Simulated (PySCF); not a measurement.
# C₃H₈O₂Si: NMR shifts at several levels of theory, part 2 of 2

PySCF 2.14.0. Atoms count from 0. Earlier steps stand in the parts before.

## (6) NMR shieldings: CAM-B3LYP/pcSseg-1

What the job is given:

```
{"job": {"kind": "nmr", "xc": "CAM-B3LYP", "basis": "pcSseg-1", "pop": false}, "charge": 0, "multiplicity": 1}
C     -1.279970     1.432964    -0.806720
C     -0.621884     0.409882    -0.244674
O     -1.164625    -0.676030     0.343505
C     -2.561612    -0.791422     0.391696
O      0.711464     0.335999    -0.195971
Si     1.565000    -0.954580     0.490518
H     -2.366354     1.470437    -0.833040
H     -0.705013     2.245278    -1.246844
H     -2.784078    -1.736504     0.901979
H     -3.009946     0.044073     0.955561
H     -2.993876    -0.811737    -0.623061
H      1.278684    -1.089904     1.946445
H      1.283554    -2.234597    -0.218512
H      2.986752    -0.567404     0.289049
```

With the program's defaults for keys left out, this is: GIAO CAM-B3LYP/pcSseg-1 NMR shielding, non-relativistic, gas phase.

The program printed:

```text
coarse grid: 12016 points
cycle   1  E = -558.7440585425  dE =  8.033e-01  |g| = 8.002e-01  |ddm| = 3.207e+00
cycle   2  E = -558.7147802987  dE =  2.928e-02  |g| = 9.373e-01  |ddm| = 9.759e-01
cycle   3  E = -558.8590337635  dE = -1.443e-01  |g| = 7.836e-02  |ddm| = 5.229e-01
cycle   4  E = -558.8598595443  dE = -8.258e-04  |g| = 4.259e-02  |ddm| = 7.312e-02
cycle   5  E = -558.8602458627  dE = -3.863e-04  |g| = 8.662e-03  |ddm| = 3.234e-02
cycle   6  E = -558.8602609051  dE = -1.504e-05  |g| = 2.147e-03  |ddm| = 8.149e-03
cycle   7  E = -558.8602620029  dE = -1.098e-06  |g| = 4.705e-04  |ddm| = 2.106e-03
final grid: 110944 points
cycle   8  E = -558.9252266759  dE = -2.268e-05  |g| = 3.612e-03  |ddm| = 1.150e-02
cycle   9  E = -558.9252265798  dE =  9.616e-08  |g| = 3.844e-03  |ddm| = 4.017e-03
cycle  10  E = -558.9252292683  dE = -2.689e-06  |g| = 5.739e-04  |ddm| = 2.148e-03
cycle  11  E = -558.9252293301  dE = -6.183e-08  |g| = 1.113e-04  |ddm| = 4.577e-04
cycle  12  E = -558.9252293331  dE = -2.996e-09  |g| = 3.238e-05  |ddm| = 1.195e-04
cycle  13  E = -558.9252293333  dE = -2.146e-10  |g| = 9.845e-06  |ddm| = 2.908e-05
converged SCF energy = -558.9252293333

GIAO shielding tensors (ppm)
atom      isotropic    diamagn.    paramagn.     s11        s22        s33       span
  0 C      121.169     255.656    -134.486     53.958    140.351    169.199    115.242
  1 C        9.730     251.507    -241.777    -98.807     56.923     71.073    169.879
  2 O      221.739     405.565    -183.826    122.405    247.359    295.454    173.049
  3 C      127.569     241.387    -113.818     99.529    105.578    177.600     78.071
  4 O      227.466     399.443    -171.977    172.726    237.013    272.659     99.933
  5 Si     383.534     878.833    -495.298    347.733    350.964    451.905    104.171
  6 H       28.326      31.013      -2.687     25.230     26.838     32.911      7.681
  7 H       27.789      30.875      -3.086     24.555     26.944     31.868      7.313
  8 H       27.543      27.906      -0.363     23.487     25.944     33.199      9.712
  9 H       27.939      28.424      -0.485     24.945     25.347     33.527      8.582
 10 H       27.944      28.396      -0.453     24.959     25.359     33.514      8.555
 11 H       26.637      29.651      -3.013     23.503     25.289     31.120      7.616
 12 H       26.641      29.622      -2.981     23.515     25.283     31.125      7.610
 13 H       26.832      29.009      -2.176     23.556     25.254     31.686      8.130
```

It took 17 s on 1 thread, shared host.

This run: δ C1 172.7, C0 61.3, C3 54.9, O2 116.8, H11 4.62, H7 3.54 ppm (means over like atoms).

## (7) Nuclear shieldings: wB97X-D/pcSseg-1

The job, as its differences from that of step 6:

```diff
@@ -1,2 +1,2 @@
-{"job": {"kind": "nmr", "xc": "CAM-B3LYP", "basis": "pcSseg-1", "pop": false}, "charge": 0, "multiplicity": 1}
+{"job": {"kind": "nmr", "xc": "wB97X-D", "basis": "pcSseg-1", "pop": false}, "charge": 0, "multiplicity": 1}
 C     -1.279970     1.432964    -0.806720
```

Level: GIAO wB97X-D/pcSseg-1 NMR shielding, non-relativistic, gas phase.

The program printed:

```text
coarse grid: 12016 points
cycle   1  E = -558.7630341520  dE =  8.176e-01  |g| = 7.872e-01  |ddm| = 3.197e+00
cycle   2  E = -558.7630245106  dE =  9.641e-06  |g| = 8.399e-01  |ddm| = 9.043e-01
cycle   3  E = -558.8775084298  dE = -1.145e-01  |g| = 7.269e-02  |ddm| = 4.495e-01
cycle   4  E = -558.8783267872  dE = -8.184e-04  |g| = 3.788e-02  |ddm| = 7.149e-02
cycle   5  E = -558.8786464831  dE = -3.197e-04  |g| = 7.993e-03  |ddm| = 3.143e-02
cycle   6  E = -558.8786606142  dE = -1.413e-05  |g| = 1.976e-03  |ddm| = 9.368e-03
cycle   7  E = -558.8786616368  dE = -1.023e-06  |g| = 6.483e-04  |ddm| = 2.622e-03
final grid: 110944 points
cycle   8  E = -558.9356094917  dE = -1.188e-04  |g| = 4.852e-03  |ddm| = 3.154e-02
cycle   9  E = -558.9356102839  dE = -7.922e-07  |g| = 4.993e-03  |ddm| = 7.449e-03
cycle  10  E = -558.9356147725  dE = -4.489e-06  |g| = 7.138e-04  |ddm| = 3.242e-03
cycle  11  E = -558.9356148768  dE = -1.043e-07  |g| = 2.555e-04  |ddm| = 8.161e-04
cycle  12  E = -558.9356148898  dE = -1.296e-08  |g| = 6.557e-05  |ddm| = 2.989e-04
cycle  13  E = -558.9356148909  dE = -1.155e-09  |g| = 1.912e-05  |ddm| = 7.885e-05
cycle  14  E = -558.9356148911  dE = -1.455e-10  |g| = 8.362e-06  |ddm| = 4.205e-05
converged SCF energy = -558.9356148911

GIAO shielding tensors (ppm)
atom      isotropic    diamagn.    paramagn.     s11        s22        s33       span
  0 C      124.185     256.127    -131.941     58.824    142.904    170.828    112.003
  1 C       15.198     251.711    -236.513    -89.898     61.697     73.796    163.694
  2 O      221.713     405.563    -183.850    124.057    246.160    294.922    170.865
  3 C      129.766     242.378    -112.611    102.430    108.421    178.448     76.018
  4 O      228.691     399.342    -170.652    174.114    238.262    273.696     99.582
  5 Si     388.792     879.033    -490.242    354.219    356.993    455.164    100.945
  6 H       28.354      31.038      -2.685     25.234     26.889     32.938      7.704
  7 H       27.838      30.833      -2.995     24.581     26.932     32.002      7.421
  8 H       27.637      27.956      -0.319     23.561     25.995     33.356      9.795
  9 H       28.033      28.554      -0.522     24.986     25.460     33.651      8.665
 10 H       28.037      28.524      -0.487     25.001     25.470     33.640      8.639
 11 H       26.665      29.715      -3.051     23.506     25.319     31.169      7.662
 12 H       26.669      29.686      -3.017     23.518     25.313     31.175      7.657
 13 H       26.862      29.055      -2.193     23.572     25.273     31.741      8.170
```

Run time: 17 s. Hardware: 1 thread, shared host.

This run: δ C1 169.3, C0 60.4, C3 54.8, O2 111.5, H11 4.65, H7 3.54 ppm (means over like atoms).

## (8) Nuclear shieldings: LC-wPBE/pcSseg-1

The job, as its differences from that of step 7:

```diff
@@ -1,2 +1,2 @@
-{"job": {"kind": "nmr", "xc": "wB97X-D", "basis": "pcSseg-1", "pop": false}, "charge": 0, "multiplicity": 1}
+{"job": {"kind": "nmr", "xc": "LC-wPBE", "basis": "pcSseg-1", "pop": false}, "charge": 0, "multiplicity": 1}
 C     -1.279970     1.432964    -0.806720
```

With the program's defaults for keys left out, this is: GIAO LC-wPBE/pcSseg-1 NMR shielding, non-relativistic, gas phase.

The program printed:

```text
coarse grid: 12016 points
cycle   1  E = -558.5841536145  dE =  8.851e-01  |g| = 7.970e-01  |ddm| = 3.181e+00
cycle   2  E = -558.6085053448  dE = -2.435e-02  |g| = 7.824e-01  |ddm| = 8.333e-01
cycle   3  E = -558.7046855378  dE = -9.618e-02  |g| = 6.947e-02  |ddm| = 3.947e-01
cycle   4  E = -558.7055207149  dE = -8.352e-04  |g| = 3.540e-02  |ddm| = 7.111e-02
cycle   5  E = -558.7058032050  dE = -2.825e-04  |g| = 8.794e-03  |ddm| = 3.123e-02
cycle   6  E = -558.7058203988  dE = -1.719e-05  |g| = 2.017e-03  |ddm| = 9.917e-03
cycle   7  E = -558.7058215252  dE = -1.126e-06  |g| = 8.380e-04  |ddm| = 2.873e-03
final grid: 110944 points
cycle   8  E = -558.7757070412  dE = -4.008e-05  |g| = 6.510e-03  |ddm| = 2.005e-02
cycle   9  E = -558.7757080181  dE = -9.769e-07  |g| = 5.992e-03  |ddm| = 5.813e-03
cycle  10  E = -558.7757136203  dE = -5.602e-06  |g| = 8.171e-04  |ddm| = 3.116e-03
cycle  11  E = -558.7757137257  dE = -1.054e-07  |g| = 1.453e-04  |ddm| = 5.923e-04
cycle  12  E = -558.7757137331  dE = -7.353e-09  |g| = 5.695e-05  |ddm| = 2.677e-04
cycle  13  E = -558.7757137338  dE = -7.224e-10  |g| = 1.768e-05  |ddm| = 6.469e-05
converged SCF energy = -558.7757137338

GIAO shielding tensors (ppm)
atom      isotropic    diamagn.    paramagn.     s11        s22        s33       span
  0 C      124.505     256.218    -131.713     54.662    144.501    174.351    119.689
  1 C       16.090     251.873    -235.783    -93.821     64.782     77.308    171.129
  2 O      231.505     405.325    -173.820    135.574    254.483    304.458    168.884
  3 C      133.998     242.377    -108.379    106.900    112.413    182.680     75.781
  4 O      238.277     399.140    -160.863    185.674    246.409    282.749     97.075
  5 Si     390.827     879.021    -488.194    355.368    357.612    459.502    104.134
  6 H       28.217      31.054      -2.837     25.084     26.704     32.864      7.780
  7 H       27.681      30.746      -3.065     24.368     26.686     31.988      7.620
  8 H       27.569      27.868      -0.300     23.384     25.925     33.397     10.013
  9 H       27.990      28.514      -0.524     24.822     25.426     33.722      8.900
 10 H       27.994      28.487      -0.493     24.836     25.438     33.708      8.872
 11 H       26.658      29.618      -2.960     23.478     25.306     31.190      7.712
 12 H       26.662      29.589      -2.927     23.489     25.302     31.195      7.706
 13 H       26.824      28.961      -2.137     23.523     25.208     31.741      8.218
```

Wall time 24 s (1 thread, shared host).

Key values: δ C1 172.5, C0 64.1, C3 54.6, O2 107.2, H11 4.61, H7 3.65 ppm (means over like atoms).

## (9) Run by run: NMR shifts

Shifts (ppm) of some atoms, chosen among heavy atoms and hydrogens apart, means over like atoms, with basis size and wall time:

| run | C1 | C0 | H11 | H7 | O2 | O4 | Si5 | functions | time |
| --- | --- | --- | --- | --- | --- | --- | --- | --- | --- |
| WP04/pcSseg-1 | 169.2 | 62.8 | 4.01 | 3.43 | 113.6 | 104.9 | -44.0 | 149 | 13 s |
| B97-2/pcSseg-1 | 165.0 | 58.1 | 4.63 | 3.48 | 115.6 | 107.4 | -38.4 | 149 | 13 s |
| BHandHLYP/pcSseg-1 | 170.8 | 61.6 | 4.47 | 3.58 | 107.7 | 103.3 | -41.0 | 149 | 12 s |
| CAM-B3LYP/pcSseg-1 | 172.7 | 61.3 | 4.62 | 3.54 | 116.8 | 111.1 | -40.1 | 149 | 17 s |
| wB97X-D/pcSseg-1 | 169.3 | 60.4 | 4.65 | 3.54 | 111.5 | 104.5 | -35.9 | 149 | 17 s |
| LC-wPBE/pcSseg-1 | 172.5 | 64.1 | 4.61 | 3.65 | 107.2 | 100.4 | -32.3 | 149 | 24 s |

## (10) Summary of results

The summary covers parts 1 to 2.

| quantity | value |
| --- | --- |
| point group | Cs |
| rotational constants (main isotopes) | 5.17, 1.97, 1.47 GHz |
| ¹³C shifts against TMS (WP04/pcSseg-1) | 169.2, 62.8, 56.3 ppm |
| ¹H shifts against TMS (WP04/pcSseg-1, means over atoms taken as alike) | 4.01, 3.43, 3.39, 2.94 ppm |
| ¹⁷O shifts against H2O (WP04/pcSseg-1) | 113.6, 104.9 ppm |
| ²⁹Si shifts against TMS (WP04/pcSseg-1) | -44.0 ppm |
| range of the shift of Si5 | -44.0 to -32.3 ppm |

In words: Single values in the summary come from the first run of each kind that ended normally (WP04/pcSseg-1), which need not be the best level. Over 5 steps the energy fell by 0.136 eV; of the close pairs, O4–Si5 changed most, 1.642 to 1.693 Å. C1 (alkene carbon bearing oxygen) lies farthest downfield among carbon, at 169.2 ppm; an sp2 carbon further deshielded by the attached heteroatom. Across the 6 runs the shift of Si5 moves most, between -44.0 (WP04/pcSseg-1) and -32.3 ppm (LC-wPBE/pcSseg-1).
